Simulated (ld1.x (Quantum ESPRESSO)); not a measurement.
**Zn: generating and testing a PAW potential**

Do these settings give a usable potential? It is generated, then checked for transferability, scattering, ghosts and hardness.

Method: ld1.x (Quantum ESPRESSO) 7.5, PBE, scalar-relativistic.

## 1. The atom and the settings

Typed settings, in words:

| Quantity | Value |
| --- | --- |
| element | zinc (Zn, Z = 30) |
| type | PAW |
| frozen core | [Ne] |
| valence charge | 20 |
| reference configuration | 3s2 3p6 3d10 4s0.5 4p0 (charge +1.5) |
| partial waves | 3s (bound): rcut 0.90, rcutus 1.00 bohr; 4s (bound): rcut 0.90, rcutus 1.00 bohr; 3p (bound): rcut 1.10, rcutus 1.25 bohr; 4p (bound, empty): rcut 1.10, rcutus 1.25 bohr; 3d (bound): rcut 1.25, rcutus 1.55 bohr; 3d channel at -0.3 Ry: rcut 1.25, rcutus 1.55 bohr |
| local potential | all-electron potential smoothed inside 0.90 bohr (lloc = -1) |
| core correction | not asked for |
| augmentation charge | PSQ, inside the norm-conserving radii |

An earlier all-electron run gives the scale for the radii.

All-electron outer shells of the reference configuration (PBE, scalar-relativistic, ld1.x):

```
shell  level (eV)  outermost node (bohr)  outermost maximum (bohr)
   2s    -1173.18                   0.07                      0.19
   2p    -1018.90                      –                      0.15
   3s     -144.33                   0.28                      0.59
   3p      -98.52                   0.25                      0.59
   3d      -25.14                      –                      0.57
   4s      -18.41                   0.84                      1.94
   4p      -11.62                   0.91                      2.40
```

## 2. The generation run

File Zn.in:

```
 &input
   title='Zn', zed=30., rel=1, dft='PBE', iswitch=3,
   config='[Ar] 3d10 4s0.5 4p0',
   nld=3, rlderiv=1.70, eminld=-13.0, emaxld=5.0, deld=0.04
 /
 &inputp
   pseudotype=3, lpaw=.true., tm=.true., lloc=-1, rcloc=0.90,
   nlcc=.false.,
   which_augfun='PSQ', rmatch_augfun_nc=.true.,
   file_pseudopw='Zn.UPF', file_wfcaegen='ae.wfc', file_wfcncgen='nc.wfc', file_beta='beta', file_chi='chi', file_wfcusgen='us.wfc'
 /
6
3S  1  0   2.00   0.00  0.90  1.00  0.0
4S  2  0   0.50   0.00  0.90  1.00  0.0
3P  2  1   6.00   0.00  1.10  1.25  0.0
4P  3  1   0.00   0.00  1.10  1.25  0.0
3D  3  2  10.00   0.00  1.25  1.55  0.0
3D  3  2   0.00  -0.30  1.25  1.55  0.0
 &test
   configts(1)='3s2 3p6 3d10 4s0.5 4p0'
 /
```

Started as:

```sh
$ ld1.x < Zn.in > Zn.out
```

The output, Zn.out (without the banner and most projector matrices):

```text
     Program LD1 v.7.5
     --------------------------- All-electron run ----------------------------

     Zn
     scalar relativistic calculation

     atomic number is 30.00
     dft =PBE   lsd =0 sic =0 latt =0  beta=0.20 tr2=1.0E-14
     Exchange-correlation= PBE
                           (   1   4   3   4   0   0   0)
     mesh =1201 r(mesh) =  99.36527 a.u. xmin = -7.00 dx = 0.01250
     1 Ry =  13.60569312 eV, c = 137.03599908

     n l     nl                  e(Ry)          e(Ha)          e(eV)
     1 0     1S 1( 2.00)      -701.2454      -350.6227     -9540.9302
     2 0     2S 1( 2.00)       -86.2269       -43.1134     -1173.1764
     2 1     2P 1( 6.00)       -74.8879       -37.4439     -1018.9014
     3 0     3S 1( 2.00)       -10.6083        -5.3041      -144.3332
     3 1     3P 1( 6.00)        -7.2414        -3.6207       -98.5239
     3 2     3D 1(10.00)        -1.8481        -0.9240       -25.1442
     4 0     4S 1( 0.50)        -1.3529        -0.6765       -18.4077
     4 1     4P 1( 0.00)        -0.8540        -0.4270       -11.6196

     final scf error:  8.0E-15 reached in  26 iterations

     Etot =   -3590.719464 Ry,   -1795.359732 Ha,  -48854.227115 eV

     Ekin =    3647.935473 Ry,    1823.967736 Ha,   49632.690577 eV
     Encl =   -8621.571220 Ry,   -4310.785610 Ha, -117302.452254 eV
     Eh   =    1525.301847 Ry,     762.650924 Ha,   20752.788852 eV
     Exc  =    -142.385564 Ry,     -71.192782 Ha,   -1937.254290 eV

     normalization and overlap integrals

     s(1S/1S) =  1.000000  <r> =   0.0503  <r2> =    0.0034  r(max) =   0.0329
     s(2S/2S) =  1.000000  <r> =   0.2262  <r2> =    0.0604  r(max) =   0.1894
     s(2P/2P) =  1.000000  <r> =   0.1983  <r2> =    0.0482  r(max) =   0.1513
     s(3S/3S) =  1.000000  <r> =   0.6815  <r2> =    0.5369  r(max) =   0.5908
     s(3P/3P) =  1.000000  <r> =   0.7138  <r2> =    0.6022  r(max) =   0.5908
     s(3D/3D) =  1.000000  <r> =   0.8887  <r2> =    1.0483  r(max) =   0.5691
     s(4S/4S) =  1.000000  <r> =   2.3066  <r2> =    6.0925  r(max) =   1.9373
     s(4P/4P) =  1.000000  <r> =   2.9033  <r2> =    9.7114  r(max) =   2.3960

     ------------------------ End of All-electron run ------------------------

     --------------------- Generating PAW atomic setup --------------------

      Generating local potential from pseudized AE potential:
      Matching radius rcloc =   0.9000

      Local pseudo, rcloc= 0.904 Estimated cut-off energy=    29.85 Ry

      Computing core charge for PAW:

       r > 0.31 : true rho core
       r < 0.31 : rho core = a sin(br)/r    a=  87.43  b=   8.42

      Integrated core pseudo-charge :   4.46
      Wfc-us  3S rcutus= 0.999  Estimated cut-off energy=    52.60 Ry
      Wfc-us  4S rcutus= 0.999  Estimated cut-off energy=   102.59 Ry
      Wfc-us  3P rcutus= 1.251  Estimated cut-off energy=    54.32 Ry
      Wfc-us  4P rcutus= 1.251  Estimated cut-off energy=   102.76 Ry
      Wfc-us  3D rcutus= 1.566  Estimated cut-off energy=    48.03 Ry
      Wfc-us  3D rcutus= 1.566  Estimated cut-off energy=    84.78 Ry

     Required augmentation: PSQ   radius:    1.550000

     Q pseudized with Bessel functions
     Expected ecutrho=     432.6170 due to l1=  0   l2=  2

     Estimated PAW energy = -548.540260 Ryd

     The PAW screened D coefficients
    15.73194     5.45089     0.00000     0.00000     0.00000     0.00000
     5.45089     1.77689     0.00000     0.00000     0.00000     0.00000
     0.00000     0.00000    -3.02971     1.12915     0.00000     0.00000
     0.00000     0.00000     1.12915     0.28453     0.00000     0.00000
     0.00000     0.00000     0.00000     0.00000    -2.01096    -0.86597
     0.00000     0.00000     0.00000     0.00000    -0.86597    -1.83630

     The PAW descreened D coefficients (US)
     1.76053    -0.13817     0.00000     0.00000     0.00000     0.00000
    -0.13817    -3.83901     0.00000     0.00000     0.00000     0.00000
     0.00000     0.00000     6.99834    -0.55989     0.00000     0.00000
     0.00000     0.00000    -0.55989    -3.34100     0.00000     0.00000
     0.00000     0.00000     0.00000     0.00000    11.32342     7.01053
     0.00000     0.00000     0.00000     0.00000     7.01053     1.59359

     ------------------- End of pseudopotential generation -------------------

     [... the all-electron block is printed once more ...]


     Computing logarithmic derivative in   1.69905
     Computing logarithmic derivative in   1.69905
     Computing the partial wave expansion
     R is outside the sphere for l=    0 j= 0.00
     R is outside the sphere for l=    0 j= 0.00
     R is outside the sphere for l=    1 j= 0.00
     R is outside the sphere for l=    1 j= 0.00
     R is outside the sphere for l=    2 j= 0.00
     R is outside the sphere for l=    2 j= 0.00

     ---------------------- Testing the pseudopotential ----------------------

     Zn
     scalar relativistic calculation

     atomic number is 30.00   valence charge is 20.00
     dft = SLA  PW   PBX  PBC   lsd =0 sic =0 latt =0  beta=0.20 tr2=1.0E-14
     mesh =1201 r(mesh) =  99.36527 xmin = -7.00 dx = 0.01250

     n l     nl             e AE (Ry)        e PS (Ry)    De AE-PS (Ry)
     1 0     3S   1( 2.00)      -10.60829      -10.60815       -0.00015
     2 1     3P   1( 6.00)       -7.24138       -7.24124       -0.00013
     3 2     3D   1(10.00)       -1.84806       -1.84796       -0.00011
     2 0     4S   1( 0.50)       -1.35294       -1.35292       -0.00002
     3 1     4P   1( 0.00)       -0.85402       -0.85401       -0.00001

     eps = 7.0E-15  iter = 12

     Etot =   -3590.719464 Ry,   -1795.359732 Ha,  -48854.227115 eV
     Etotps =  -548.540234 Ry,    -274.270117 Ha,   -7463.270089 eV

     Ekin =     501.094389 Ry,     250.547194 Ha,    6817.736478 eV
     Encl =   -1288.675767 Ry,    -644.337883 Ha,  -17533.327020 eV
     Ehrt =     381.427565 Ry,     190.713783 Ha,    5189.586403 eV
     Ecxc =    -142.386421 Ry,     -71.193211 Ha,   -1937.265950 eV

     ---------------------- End of pseudopotential test ----------------------
```

Wall time 2.8 s (1 thread, shared host). (Generation and the later configuration tests together.)

Partial waves on a coarse radial grid (AE all-electron, PS pseudo):

```csv
r (bohr),4p AE,4p PS,3s AE,3s PS
0.078,0.1261,-0.0337,-0.1812,0.3898
0.155,0.1302,-0.1253,-0.7242,0.7464
0.232,0.0198,-0.2534,-0.3700,1.0504
0.310,-0.1075,-0.3902,0.2798,1.2860
0.388,-0.2001,-0.5029,0.8355,1.4382
0.465,-0.2458,-0.5663,1.1795,1.5050
0.542,-0.2507,-0.5702,1.3325,1.4959
0.620,-0.2244,-0.5146,1.3452,1.4231
0.698,-0.1770,-0.4126,1.2690,1.3048
0.775,-0.1179,-0.2864,1.1475,1.1627
0.852,-0.0523,-0.1557,1.0078,1.0125
0.930,0.0166,-0.0348,0.8649,0.8654
1.008,0.0849,0.0659,0.7306,0.7306
1.085,0.1500,0.1457,0.6113,0.6113
1.162,0.2117,0.2114,0.5068,0.5068
1.240,0.2700,0.2700,0.4161,0.4161
1.318,0.3236,0.3236,0.3396,0.3396
1.395,0.3719,0.3719,0.2766,0.2766
1.472,0.4155,0.4155,0.2243,0.2243
1.550,0.4549,0.4549,0.1809,0.1809
1.628,0.4897,0.4897,0.1454,0.1454
1.705,0.5197,0.5197,0.1169,0.1169
1.782,0.5457,0.5457,0.0939,0.0939
1.860,0.5680,0.5680,0.0750,0.0750
1.938,0.5866,0.5866,0.0598,0.0598
2.015,0.6015,0.6015,0.0477,0.0477
```

## 3. Testing the new file in other configurations

File Zn.test.in:

```
 &input
   title='Zn', zed=30., rel=1, dft='PBE', iswitch=2,
   config='[Ar] 3d10 4s0.5 4p0'
 /
 &test
   file_pseudo='Zn.UPF', nconf=8,
   configts(1)='3s2 3p6 3d10 4s0.5 4p0',
   configts(2)='3s2 3p6 3d10 4s2 4p0',
   configts(3)='3s2 3p6 3d10 4s1 4p0',
   configts(4)='3s2 3p6 3d10 4s0 4p0',
   configts(5)='3s2 3p6 3d10 4s0 4p2',
   configts(6)='3s2 3p6 3d8 4s0 4p0',
   configts(7)='3s2 3p6 3d9 4s2 4p1',
   configts(8)='3s2 3p6 3d10 4s1.5 4p0'
 /
```

Started as:

```sh
$ ld1.x < Zn.test.in > Zn.test.out
```

Zn.test.out, the pseudopotential blocks:

```text
     ---------------------- Testing the pseudopotential ----------------------

     Zn
     scalar relativistic calculation

     atomic number is 30.00   valence charge is 20.00
     dft =SLA  PW   PBX  PBC   lsd =0 sic =0 latt =0  beta=0.20 tr2=1.0E-14
     mesh =1201 r(mesh) =  99.36527 xmin = -7.00 dx = 0.01250

     n l     nl             e AE (Ry)        e PS (Ry)    De AE-PS (Ry)
     1 0     3S   1( 2.00)      -10.60829      -10.60815       -0.00015
     2 1     3P   1( 6.00)       -7.24138       -7.24124       -0.00013
     3 2     3D   1(10.00)       -1.84806       -1.84796       -0.00011
     2 0     4S   1( 0.50)       -1.35294       -1.35292       -0.00002
     3 1     4P   1( 0.00)       -0.85402       -0.85401       -0.00001

     eps = 7.0E-15  iter = 12

     Etot =   -3590.719464 Ry,   -1795.359732 Ha,  -48854.227115 eV
     Etotps =  -548.540234 Ry,    -274.270117 Ha,   -7463.270089 eV

     Ekin =     501.094389 Ry,     250.547194 Ha,    6817.736478 eV
     Encl =   -1288.675767 Ry,    -644.337883 Ha,  -17533.327020 eV
     Ehrt =     381.427565 Ry,     190.713783 Ha,    5189.586403 eV
     Ecxc =    -142.386421 Ry,     -71.193211 Ha,   -1937.265950 eV

     ---------------------- End of pseudopotential test ----------------------

     ---------------------- Testing the pseudopotential ----------------------

     Zn
     [...]
     n l     nl             e AE (Ry)        e PS (Ry)    De AE-PS (Ry)
     1 0     3S   1( 2.00)       -9.49837       -9.49834       -0.00004
     2 1     3P   1( 6.00)       -6.12995       -6.12976       -0.00019
     3 2     3D   1(10.00)       -0.74529       -0.74517       -0.00012
     2 0     4S   1( 2.00)       -0.43941       -0.43940       -0.00001
     3 1     4P   1( 0.00)       -0.08200       -0.08205        0.00005

     eps = 5.0E-15  iter = 23

     Etot =   -3592.040867 Ry,   -1796.020433 Ha,  -48872.205716 eV
     Etotps =  -549.861786 Ry,    -274.930893 Ha,   -7481.250726 eV
     dEtot_ae =      -1.321403 Ry
     dEtot_ps =      -1.321552 Ry,   Delta E=       0.000150 Ry

     [...]
     ---------------------- End of pseudopotential test ----------------------

     ---------------------- Testing the pseudopotential ----------------------

     Zn
     [...]
     n l     nl             e AE (Ry)        e PS (Ry)    De AE-PS (Ry)
     1 0     3S   1( 2.00)      -10.20896      -10.20846       -0.00050
     2 1     3P   1( 6.00)       -6.84159       -6.84106       -0.00052
     3 2     3D   1(10.00)       -1.45234       -1.45193       -0.00041
     2 0     4S   1( 1.00)       -1.02881       -1.02879       -0.00002
     3 1     4P   1( 0.00)       -0.57164       -0.57165        0.00001

     eps = 7.4E-15  iter = 28

     Etot =   -3591.314101 Ry,   -1795.657050 Ha,  -48862.317563 eV
     Etotps =  -549.134933 Ry,    -274.567466 Ha,   -7471.361381 eV
     dEtot_ae =      -0.594637 Ry
     dEtot_ps =      -0.594699 Ry,   Delta E=       0.000062 Ry

     [...]
     ---------------------- End of pseudopotential test ----------------------

     ---------------------- Testing the pseudopotential ----------------------

     Zn
     [...]
     n l     nl             e AE (Ry)        e PS (Ry)    De AE-PS (Ry)
     1 0     3S   1( 2.00)      -11.03312      -11.03424        0.00112
     2 1     3P   1( 6.00)       -7.66650       -7.66759        0.00109
     3 2     3D   1(10.00)       -2.26787       -2.26878        0.00091
     2 0     4S   1( 0.00)       -1.69262       -1.69268        0.00007
     3 1     4P   1( 0.00)       -1.15083       -1.15085        0.00003

     eps = 6.2E-16  iter = 11

     Etot =   -3589.958585 Ry,   -1794.979293 Ha,  -48843.874834 eV
     Etotps =  -547.779259 Ry,    -273.889630 Ha,   -7452.916497 eV
     dEtot_ae =       0.760879 Ry
     dEtot_ps =       0.760975 Ry,   Delta E=      -0.000096 Ry

     [...]
     ---------------------- End of pseudopotential test ----------------------

     ---------------------- Testing the pseudopotential ----------------------

     Zn
     [...]
     n l     nl             e AE (Ry)        e PS (Ry)    De AE-PS (Ry)
     1 0     3S   1( 2.00)       -9.80112       -9.80373        0.00261
     2 1     3P   1( 6.00)       -6.43349       -6.43598        0.00249
     3 2     3D   1(10.00)       -1.04121       -1.04330        0.00210
     2 0     4S   1( 0.00)       -0.62419       -0.62425        0.00006
     3 1     4P   1( 2.00)       -0.21038       -0.21047        0.00010

     eps = 9.4E-15  iter = 25

     Etot =   -3591.264871 Ry,   -1795.632436 Ha,  -48861.647761 eV
     Etotps =  -549.085768 Ry,    -274.542884 Ha,   -7470.692459 eV
     dEtot_ae =      -0.545407 Ry
     dEtot_ps =      -0.545534 Ry,   Delta E=       0.000127 Ry

     [...]
     ---------------------- End of pseudopotential test ----------------------
```

3 tests gave no usable energy difference (3s2 3p6 3d8 4s0 4p0; 3s2 3p6 3d9 4s2 4p1; 3s2 3p6 3d10 4s1.5 4p0); the test run stopped with "negative rho".

The tests as a table, with energies relative to 3s2 3p6 3d10 4s0.5 4p0. The frozen-core shift comes from a second all-electron run, not shown, with the core orbitals held at their reference shape; it is that run's ΔE less the relaxed one.

```tsv
valence configuration	charge	ΔE all-electron (eV)	error AE − PS (meV)	frozen-core shift (meV)
3s2 3p6 3d10 4s2 4p0	0	-17.979	+2.0	-2.2
3s2 3p6 3d10 4s1 4p0	+1	-8.090	+0.8	-0.9
3s2 3p6 3d10 4s0 4p0	+2	10.352	-1.3	+1.1
3s2 3p6 3d10 4s0 4p2	0	-7.421	+1.7	-0.8
```

## 4. Scattering by logarithmic derivatives

Taken from the files of the generation run. The phase is arctan(r·u′/u) with u = r·R, unwrapped, with energies in Ry. A pole is an energy at which the radial function vanishes at the test radius. The pseudo phase is shifted by a multiple of π to meet the all-electron one at the reference energy. Levels narrower than the energy grid can be missing from the poles. Left out: s, p, where the overlap operator is not positive , so their phases aren't trusted. The last column is the largest difference on the grid between −1 and +1 Ry.

| channel | radius (bohr) | reference (Ry) | poles AE | poles PS | window around the reference with phases within 0.05 rad (Ry) | largest difference near zero (rad) |
| --- | --- | --- | --- | --- | --- | --- |
| d | 1.70 | -1.85 | -1.36 | -1.36, 4.75 | below 1.6 | 0.008 |

Phases (rad) along the scan:

```csv
E (Ry),d AE,d PS
-13.00,1.403,1.399
-12.04,1.396,1.391
-11.08,1.388,1.383
-10.12,1.379,1.374
-9.16,1.368,1.363
-8.20,1.355,1.349
-7.24,1.339,1.333
-6.28,1.319,1.312
-5.32,1.290,1.284
-4.36,1.245,1.239
-3.40,1.156,1.151
-2.44,0.755,0.749
-1.48,-1.509,-1.510
-0.52,-1.780,-1.780
0.44,-1.911,-1.913
1.40,-2.071,-2.099
2.36,-2.373,-2.651
3.32,-3.085,-4.117
4.28,-3.931,-4.612
```

## 5. Cutoff and ghost test in a Bessel basis

A separate test, outside the generator: the pseudo-atom's Hamiltonian at the reference potential is diagonalised in spherical Bessel functions j_l(qr) that vanish at 20 bohr, with q² up to the cutoff.

No cutoffs are read. The overlap operator is not positive in s, p (lowest eigenvalue -2.466), so the test is not defined there. The ghost test is not conclusive.

## 6. Results

```
                                                quantity                                                  value
                                                 cutoffs                                         not determined
                                            bound ghosts                                         not determined
                            largest test error (AE − PS)  +2.0 meV, for 3s2 3p6 3d10 4s2 4p0 (3 tests unsolved)
largest phase difference near zero energy, channels read                                              0.008 rad
         lowest eigenvalue of the overlap (Bessel basis)                                             -2.466 (p)
               density cutoff estimated by the generator                                                 433 Ry
```

In words: The overlap operator is not positive definite in s, p, so a plane-wave run would break down once the basis is large enough. By total energies transferability is very good where solved: the largest error is 2.0 meV on 18.0 eV, for 3s2 3p6 3d10 4s2 4p0. Freezing the core accounts for most of it. The test run broke off, so later configurations gave nothing; the verdict rests on few tests. No cutoffs are read. Ghosts could not be judged. Near zero energy the phases of the channels with partial waves that could be evaluated agree within 0.008 rad.
